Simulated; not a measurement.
# Filling a jellium sphere with rs = 2.07 bohr, 21 to 26 electrons, part 2 of 2

a radial solver, non-relativistic spin-polarised Kohn-Sham, PBEsol, spherically averaged shells. The steps go on from the part before.

### 6 25 electrons

Candidate: add 1f up. Settings:

```ini
kind = jellium
xc = PBESOL
rs = 2.07  # bohr
electrons = 25
background = 25  # e
configuration = 1s2 1p6 1d10 2s2 1f(up 5, down 0)
```

The program writes no log. Results of the run, from its result record (rounded, main fields):

```text
{
  "status": "converged",
  "energy_total [hartree]": -0.206289708,
  "energy_kinetic [hartree]": 5.249704,
  "energy_external [hartree]": -119.2584,
  "energy_hartree [hartree]": 57.59816,
  "energy_xc [hartree]": -5.751368,
  "energy_background [hartree]": 61.95565,
  "orbitals [level, occupation, hartree, mean radius in bohr]": [
    ["1s up", 1, -0.457833, 3.60898],
    ["1p up", 3, -0.35856, 4.43549],
    ["1d up", 5, -0.242391, 5.07933],
    ["2s up", 1, -0.208679, 4.56278],
    ["1f up", 5, -0.115677, 5.7524],
    ["1s down", 1, -0.448962, 3.47208],
    ["1p down", 3, -0.34187, 4.33106],
    ["1d down", 5, -0.220201, 5.01288],
    ["2s down", 1, -0.192841, 4.58489]
  ],
  "r2_mean [bohr^2]": 26.24299,
  "mag [bohr magneton]": 5,
  "err": 8.9e-10,
  "spill_out [electrons]": 5.2789
}
```

Candidate: add 1f down. Changed: configuration = 1s2 1p6 1d10 2s2 1f(up 4, down 1).

Result:

```text
{
  "status": "converged",
  "energy_total [hartree]": -0.186224476,
  "energy_kinetic [hartree]": 5.244152,
  "energy_external [hartree]": -119.2353,
  "energy_hartree [hartree]": 57.57679,
  "energy_xc [hartree]": -5.727534,
  "energy_background [hartree]": 61.95565,
  "orbitals [level, occupation, hartree, mean radius in bohr]": [
    ["1s up", 1, -0.457177, 3.58113],
    ["1p up", 3, -0.356385, 4.4163],
    ["1d up", 5, -0.239235, 5.06852],
    ["2s up", 1, -0.207041, 4.56907],
    ["1f up", 4, -0.112037, 5.75343],
    ["1s down", 1, -0.451866, 3.49983],
    ["1p down", 3, -0.346435, 4.35473],
    ["1d down", 5, -0.22605, 5.02981],
    ["2s down", 1, -0.197676, 4.58305],
    ["1f down", 1, -0.0970832, 5.75261]
  ],
  "r2_mean [bohr^2]": 26.27349,
  "mag [bohr magneton]": 3,
  "err": 1.7e-09,
  "spill_out [electrons]": 5.287635
}
```

Candidate: add 2p up. Changed: configuration = 1s2 1p6 1d10 2s2 1f(up 4, down 0) 2p(up 1, down 0).

Result:

```text
{
  "status": "converged",
  "energy_total [hartree]": -0.176638072,
  "energy_kinetic [hartree]": 5.192853,
  "energy_external [hartree]": -118.977,
  "energy_hartree [hartree]": 57.353,
  "energy_xc [hartree]": -5.701179,
  "energy_background [hartree]": 61.95565,
  "orbitals [level, occupation, hartree, mean radius in bohr]": [
    ["1s up", 1, -0.465895, 3.63596],
    ["1p up", 3, -0.368009, 4.43898],
    ["1d up", 5, -0.252001, 5.07637],
    ["2s up", 1, -0.215005, 4.57895],
    ["1f up", 4, -0.125111, 5.74226],
    ["2p up", 1, -0.0947877, 6.10727],
    ["1s down", 1, -0.453036, 3.56265],
    ["1p down", 3, -0.351141, 4.37369],
    ["1d down", 5, -0.231685, 5.01688],
    ["2s down", 1, -0.196653, 4.54536]
  ],
  "r2_mean [bohr^2]": 26.65949,
  "mag [bohr magneton]": 5,
  "err": 9.7e-10,
  "spill_out [electrons]": 5.490182
}
```

Candidate: move 1f up to 1f down: the same state as a run above.

Candidate: move 1f up to 2p up: the same state as a run above.

The cation, at the same background. Changed: electrons = 24, configuration = 1s2 1p6 1d10 2s2 1f(up 4, down 0).

Result:

```text
{
  "status": "converged",
  "energy_total [hartree]": -0.0246286918,
  "energy_kinetic [hartree]": 5.11491,
  "energy_external [hartree]": -115.7112,
  "energy_hartree [hartree]": 54.17412,
  "energy_xc [hartree]": -5.558127,
  "energy_background [hartree]": 61.95565,
  "orbitals [level, occupation, hartree, mean radius in bohr]": [
    ["1s up", 1, -0.596476, 3.60564],
    ["1p up", 3, -0.496972, 4.40392],
    ["1d up", 5, -0.379062, 5.01318],
    ["2s up", 1, -0.341213, 4.43176],
    ["1f up", 4, -0.248706, 5.61048],
    ["1s down", 1, -0.588552, 3.49171],
    ["1p down", 3, -0.482559, 4.31962],
    ["1d down", 5, -0.360117, 4.96031],
    ["2s down", 1, -0.328012, 4.45574]
  ],
  "r2_mean [bohr^2]": 25.08108,
  "mag [bohr magneton]": 4,
  "err": 3.2e-10,
  "spill_out [electrons]": 4.50214
}
```

The anion, at the same background (1s2 1p6 1d10 2s2 1f(up 6, down 0)): an occupied level came out unbound, so its energy isn't used.

| candidate | configuration | above the lowest (eV) |
| --- | --- | --- |
| add 1f up | 1s2 1p6 1d10 2s2 1f(up 5, down 0) | lowest |
| add 1f down | 1s2 1p6 1d10 2s2 1f(up 4, down 1) | 0.546 |
| add 2p up | 1s2 1p6 1d10 2s2 1f(up 4, down 0) 2p(up 1, down 0) | 0.807 |
| move 1f up to 1f down | 1s2 1p6 1d10 2s2 1f(up 4, down 1) | 0.546 |
| move 1f up to 2p up | 1s2 1p6 1d10 2s2 1f(up 4, down 0) 2p(up 1, down 0) | 0.807 |

Kept: 1s2 1p6 1d10 2s2 1f(up 5, down 0).

### 7 Electron number 26

Candidate: add 1f up. Settings:

```ini
kind = jellium
xc = PBESOL
rs = 2.07  # bohr
electrons = 26
background = 26  # e
configuration = 1s2 1p6 1d10 2s2 1f(up 6, down 0)
```

The program writes no log. Results of the run, from its result record (rounded, main fields):

```text
{
  "status": "converged",
  "energy_total [hartree]": -0.21446586,
  "energy_kinetic [hartree]": 5.498587,
  "energy_external [hartree]": -127.4597,
  "energy_hartree [hartree]": 61.61773,
  "energy_xc [hartree]": -6.011971,
  "energy_background [hartree]": 66.14086,
  "orbitals [level, occupation, hartree, mean radius in bohr]": [
    ["1s up", 1, -0.461388, 3.63545],
    ["1p up", 3, -0.363571, 4.47004],
    ["1d up", 5, -0.249174, 5.11058],
    ["2s up", 1, -0.216042, 4.55776],
    ["1f up", 6, -0.123909, 5.76379],
    ["1s down", 1, -0.45091, 3.4732],
    ["1p down", 3, -0.34395, 4.34859],
    ["1d down", 5, -0.223276, 5.03597],
    ["2s down", 1, -0.197806, 4.59089]
  ],
  "r2_mean [bohr^2]": 26.78097,
  "mag [bohr magneton]": 6,
  "err": 6.3e-10,
  "spill_out [electrons]": 5.388868
}
```

Candidate: add 1f down. Changed: configuration = 1s2 1p6 1d10 2s2 1f(up 5, down 1).

Result:

```text
{
  "status": "converged",
  "energy_total [hartree]": -0.190233506,
  "energy_kinetic [hartree]": 5.492068,
  "energy_external [hartree]": -127.4324,
  "energy_hartree [hartree]": 61.59261,
  "energy_xc [hartree]": -5.983354,
  "energy_background [hartree]": 66.14086,
  "orbitals [level, occupation, hartree, mean radius in bohr]": [
    ["1s up", 1, -0.460914, 3.60781],
    ["1p up", 3, -0.361625, 4.45165],
    ["1d up", 5, -0.246309, 5.10071],
    ["2s up", 1, -0.214726, 4.56501],
    ["1f up", 5, -0.120608, 5.76484],
    ["1s down", 1, -0.453943, 3.50081],
    ["1p down", 3, -0.348632, 4.37224],
    ["1d down", 5, -0.229223, 5.05262],
    ["2s down", 1, -0.202762, 4.58804],
    ["1f down", 1, -0.101354, 5.76447]
  ],
  "r2_mean [bohr^2]": 26.8142,
  "mag [bohr magneton]": 4,
  "err": 3.2e-10,
  "spill_out [electrons]": 5.399593
}
```

Candidate: add 2p up. Changed: configuration = 1s2 1p6 1d10 2s2 1f(up 5, down 0) 2p(up 1, down 0).

Result:

```text
{
  "status": "converged",
  "energy_total [hartree]": -0.182808473,
  "energy_kinetic [hartree]": 5.446128,
  "energy_external [hartree]": -127.1923,
  "energy_hartree [hartree]": 61.38478,
  "energy_xc [hartree]": -5.962289,
  "energy_background [hartree]": 66.14086,
  "orbitals [level, occupation, hartree, mean radius in bohr]": [
    ["1s up", 1, -0.468548, 3.66501],
    ["1p up", 3, -0.372218, 4.47499],
    ["1d up", 5, -0.258052, 5.1086],
    ["2s up", 1, -0.221521, 4.57318],
    ["1f up", 5, -0.132662, 5.75482],
    ["2p up", 1, -0.100285, 6.02377],
    ["1s down", 1, -0.453698, 3.56872],
    ["1p down", 3, -0.352186, 4.39491],
    ["1d down", 5, -0.233888, 5.04278],
    ["2s down", 1, -0.200704, 4.55115]
  ],
  "r2_mean [bohr^2]": 27.14746,
  "mag [bohr magneton]": 6,
  "err": 8.1e-10,
  "spill_out [electrons]": 5.598018
}
```

Candidate: move 1f up to 1f down: the same state as a run above.

Candidate: move 1f up to 2p up: the same state as a run above.

The cation, at the same background. Changed: electrons = 25, configuration = 1s2 1p6 1d10 2s2 1f(up 5, down 0).

Result:

```text
{
  "status": "converged",
  "energy_total [hartree]": -0.0247518237,
  "energy_kinetic [hartree]": 5.368401,
  "energy_external [hartree]": -123.7972,
  "energy_hartree [hartree]": 58.0785,
  "energy_xc [hartree]": -5.815291,
  "energy_background [hartree]": 66.14086,
  "orbitals [level, occupation, hartree, mean radius in bohr]": [
    ["1s up", 1, -0.599176, 3.6327],
    ["1p up", 3, -0.501165, 4.43991],
    ["1d up", 5, -0.385149, 5.04784],
    ["2s up", 1, -0.348137, 4.43522],
    ["1f up", 5, -0.256518, 5.63298],
    ["1s down", 1, -0.589505, 3.49252],
    ["1p down", 3, -0.483619, 4.33793],
    ["1d down", 5, -0.362227, 4.98579],
    ["2s down", 1, -0.332353, 4.46939]
  ],
  "r2_mean [bohr^2]": 25.66072,
  "mag [bohr magneton]": 5,
  "err": 9.7e-10,
  "spill_out [electrons]": 4.619264
}
```

The anion, at the same background (1s2 1p6 1d10 2s2 1f(up 7, down 0)): an occupied level came out unbound, so its energy isn't used.

| candidate | configuration | above the lowest (eV) |
| --- | --- | --- |
| add 1f up | 1s2 1p6 1d10 2s2 1f(up 6, down 0) | lowest |
| add 1f down | 1s2 1p6 1d10 2s2 1f(up 5, down 1) | 0.659 |
| add 2p up | 1s2 1p6 1d10 2s2 1f(up 5, down 0) 2p(up 1, down 0) | 0.861 |
| move 1f up to 1f down | 1s2 1p6 1d10 2s2 1f(up 5, down 1) | 0.659 |
| move 1f up to 2p up | 1s2 1p6 1d10 2s2 1f(up 5, down 0) 2p(up 1, down 0) | 0.861 |

Kept: 1s2 1p6 1d10 2s2 1f(up 6, down 0).

### 8 Collected

| N | configuration | unpaired | E/N (eV) | ionisation (eV) | affinity (eV) | second difference (eV) | spill-out (e) |
| --- | --- | --- | --- | --- | --- | --- | --- |
| 21 | 1s2 1p6 1d10 2s2 1f(up 1, down 0) | 1 | -0.358 | 3.79 | - | -0.330 | 4.73 |
| 22 | 1s2 1p6 1d10 2s2 1f(up 2, down 0) | 2 | -0.299 | 4.13 | - | -0.313 | 4.89 |
| 23 | 1s2 1p6 1d10 2s2 1f(up 3, down 0) | 3 | -0.260 | 4.43 | - | -0.296 | 5.03 |
| 24 | 1s2 1p6 1d10 2s2 1f(up 4, down 0) | 4 | -0.236 | 4.70 | - | -0.279 | 5.16 |
| 25 | 1s2 1p6 1d10 2s2 1f(up 5, down 0) | 5 | -0.225 | 4.94 | - | -0.263 | 5.28 |
| 26 | 1s2 1p6 1d10 2s2 1f(up 6, down 0) | 6 | -0.224 | 5.16 | - | - | 5.39 |

The second difference is E(N+1) + E(N-1) - 2E(N) of neutral clusters.

Density of N = 26:

r (bohr), 1000 × density and a bar:
```
     0.21      33.38 ##############################
     0.99      30.17 ###########################
     1.77      25.83 #######################
     2.55      24.42 ######################
     3.33      26.30 ########################
     4.11      27.40 #########################
     4.89      23.50 #####################
     5.67      15.18 ##############
     6.45       7.34 #######
     7.23       2.95 ###
     8.01       1.08 #
     8.79       0.38 
     9.57       0.13 
    10.35       0.05
```

### 9 Outcome

This closing draws on all 2 parts.

| quantity | value |
| --- | --- |
| closed shells at N | none in this range |
| largest second difference | -0.263 eV at N = 25 (of N = 21 to 25) |
| most unpaired electrons | 6 at N = 26 |
| ionisation energies | 3.79 to 5.16 eV |
| configuration at N = 26 | 1s2 1p6 1d10 2s2 1f(up 6, down 0) |

No closed-shell configuration falls in this range. The largest moment in range is 6, first at N = 26: exchange favours parallel spins in open shells. The anion gave no bound, converged state at N = 21, 22, 23, 24, 25 and 26; semilocal functionals bind extra electrons too weakly, through self-interaction. The ions keep the filling of the neutral cluster, less or plus one electron, without a search of their own. Only a few candidates are tried at each count, so a lower state may have been missed.
